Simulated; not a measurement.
**BH3OS: interaction energy of a dimer with the counterpoise correction from a Python script**

How strongly do two molecules of BH3OS bind, and how much of that is basis error? Aim: the interaction energy of a dimer with the counterpoise correction, for BH3OS, run from a script. SMILES: OBS.

All numbers are computed with an electronic-structure code, driven from Python. Level of theory: PBE/def2-SVPD.

### 1 Starting point

Bond lengths: O1–B2 1.324 Å, B2–S3 1.813 Å, O1–H4 0.959 Å, B2–H5 1.168 Å, S3–H6 1.323 Å. Angles: O1–B2–S3 121.9°, O1–B2–H5 118.0°, S3–B2–H5 120.1°, B2–O1–H4 118.8°, B2–S3–H6 98.1°.

The script holds or builds the structure itself.

### 2 The script

bh3os_dimer.py

```python
'''Binding of a BH3OS dimer at a trial geometry.'''

import dft

FIRST = [
    ('O', (-1.0886, -0.0893, -0.9855)),
    ('B', (0.0504, 0.1699, -0.3626)),
    ('S', (0.359, -0.3809, 1.3367)),
    ('H', (-1.7676, -0.5831, -0.5219)),
    ('H', (0.8683, 0.7709, -0.9409)),
    ('H', (1.5786, 0.1125, 1.4742)),
]
SECOND = [
    ('O', (3.9975, -1.2682, 5.9897)),
    ('B', (3.2889, -0.9248, 4.9255)),
    ('S', (1.5444, -0.4484, 5.0499)),
    ('H', (3.5728, -1.2635, 6.8496)),
    ('H', (3.8206, -0.934, 3.8853)),
    ('H', (1.3229, -0.214, 3.767)),
]

def energy(atoms, ghosts=()):
    molecule = dft.Crystal.molecule()
    for symbol, xyz in atoms:
        molecule = molecule.atom(symbol, xyz)
    calc = (
        molecule.calculation()
        .basis(gaussian='def2-SVPD')
        .functional('PBE')
    )
    deck = calc.input()
    if ghosts:
        deck = deck.set(dft.key.basis.gaussian.ghost_atoms, [{'symbol': s, 'position_ang': list(xyz)} for s, xyz in ghosts])
    return dft.Session.from_dict(deck).plan().execute().report['free_energy_ev']


def main() -> None:
    # ghost atoms carry the functions of the partner
    both = energy(FIRST + SECOND)
    alone = energy(FIRST) + energy(SECOND)
    ghosted = energy(FIRST, SECOND) + energy(SECOND, FIRST)
    print(f'dimer {both:.6f} eV')
    print(f'interaction, uncorrected   {(both - alone):8.3f} eV')
    print(f'interaction, counterpoise  {(both - ghosted):8.3f} eV')
    print(f'basis-set superposition    {(alone - ghosted):8.3f} eV')


if __name__ == '__main__':
    main()
```

### 3 What the engine is handed

The package turns the script's settings into the engine's input (first run):

```yaml
crystal:
  periodic: [false, false, false]
  atoms:
    - { symbol: O, position_ang: [-1.0886, -0.0893, -0.9855] }
    - { symbol: B, position_ang: [0.0504, 0.1699, -0.3626] }
    - { symbol: S, position_ang: [0.359, -0.3809, 1.3367] }
    - { symbol: H, position_ang: [-1.7676, -0.5831, -0.5219] }
    - { symbol: H, position_ang: [0.8683, 0.7709, -0.9409] }
    - { symbol: H, position_ang: [1.5786, 0.1125, 1.4742] }
    - { symbol: O, position_ang: [3.9975, -1.2682, 5.9897] }
    - { symbol: B, position_ang: [3.2889, -0.9248, 4.9255] }
    - { symbol: S, position_ang: [1.5444, -0.4484, 5.0499] }
    - { symbol: H, position_ang: [3.5728, -1.2635, 6.8496] }
    - { symbol: H, position_ang: [3.8206, -0.934, 3.8853] }
    - { symbol: H, position_ang: [1.3229, -0.214, 3.767] }
basis:
  gaussian:
    orbitals: def2-SVPD
hamiltonian:
  xc: pbe
```

### 4 Launch

Command:

```console
$ python bh3os_dimer.py
```

What it wrote:

```text
dimer -27192.766769 eV
interaction, uncorrected     -0.014 eV
interaction, counterpoise     0.018 eV
basis-set superposition       0.032 eV
```

Run time: 9.1 s. Hardware: 1 thread of Intel Xeon 6975P-C (Granite Rapids), shared host; peak memory 0.31 GiB.

### 5 What changed from run to run

The engine's inputs for some of the other runs:

Run 2, against run 1:

```diff
@@ -10,6 +9,0 @@
-    - { symbol: O, position_ang: [3.9975, -1.2682, 5.9897] }
-    - { symbol: B, position_ang: [3.2889, -0.9248, 4.9255] }
-    - { symbol: S, position_ang: [1.5444, -0.4484, 5.0499] }
-    - { symbol: H, position_ang: [3.5728, -1.2635, 6.8496] }
-    - { symbol: H, position_ang: [3.8206, -0.934, 3.8853] }
-    - { symbol: H, position_ang: [1.3229, -0.214, 3.767] }
```

Run 3, against run 1:

```diff
@@ -4,6 +3,0 @@
-    - { symbol: O, position_ang: [-1.0886, -0.0893, -0.9855] }
-    - { symbol: B, position_ang: [0.0504, 0.1699, -0.3626] }
-    - { symbol: S, position_ang: [0.359, -0.3809, 1.3367] }
-    - { symbol: H, position_ang: [-1.7676, -0.5831, -0.5219] }
-    - { symbol: H, position_ang: [0.8683, 0.7709, -0.9409] }
-    - { symbol: H, position_ang: [1.5786, 0.1125, 1.4742] }
```

Run 5, against run 1:

```diff
@@ -4,6 +3,0 @@
-    - { symbol: O, position_ang: [-1.0886, -0.0893, -0.9855] }
-    - { symbol: B, position_ang: [0.0504, 0.1699, -0.3626] }
-    - { symbol: S, position_ang: [0.359, -0.3809, 1.3367] }
-    - { symbol: H, position_ang: [-1.7676, -0.5831, -0.5219] }
-    - { symbol: H, position_ang: [0.8683, 0.7709, -0.9409] }
-    - { symbol: H, position_ang: [1.5786, 0.1125, 1.4742] }
@@ -18,0 +13,7 @@
+    ghost_atoms:
+      - { symbol: O, position_ang: [-1.0886, -0.0893, -0.9855] }
+      - { symbol: B, position_ang: [0.0504, 0.1699, -0.3626] }
+      - { symbol: S, position_ang: [0.359, -0.3809, 1.3367] }
+      - { symbol: H, position_ang: [-1.7676, -0.5831, -0.5219] }
+      - { symbol: H, position_ang: [0.8683, 0.7709, -0.9409] }
+      - { symbol: H, position_ang: [1.5786, 0.1125, 1.4742] }
```

Lines on the test bed's own set-up are left out of the output.

### 6 The runs side by side

One row for each of the 5 runs:

```
run    system  ghost atoms  energy (eV)  SCF cycles  CPU time (s)
  1  B2H6O2S2      not set  -27192.7668          17           2.9
  2     BH3OS      not set  -13596.3764          15          0.68
  3     BH3OS      not set  -13596.3765          15          0.67
  4     BH3OS  a list of 6  -13596.3949          15           2.2
  5     BH3OS  a list of 6  -13596.3900          15           2.2
```

Totals carry meaning only in balanced differences at one level of theory.

### 7 Outcome

| quantity | value |
| --- | --- |
| interaction energy, uncorrected | -0.014 eV |
| interaction energy, counterpoise | 0.018 eV |
| runs compared | 5 |

What this shows: The counterpoise correction turns the binding into repulsion: what looked like attraction was the basis set's error. Uncorrected it is -0.014 eV, with the counterpoise correction 0.018 eV; the difference, 0.03 eV, is the superposition error. The sign changes with the correction, so this basis doesn't settle it. Caveats:
- The dimer is a generated trial pose of unrelaxed monomers, not a minimum, so the figure is no binding energy, and the basis set is small.
- This level lacks the dispersion part of the attraction (electrostatics and induction are there), which can decide the sign where the interaction is weak.
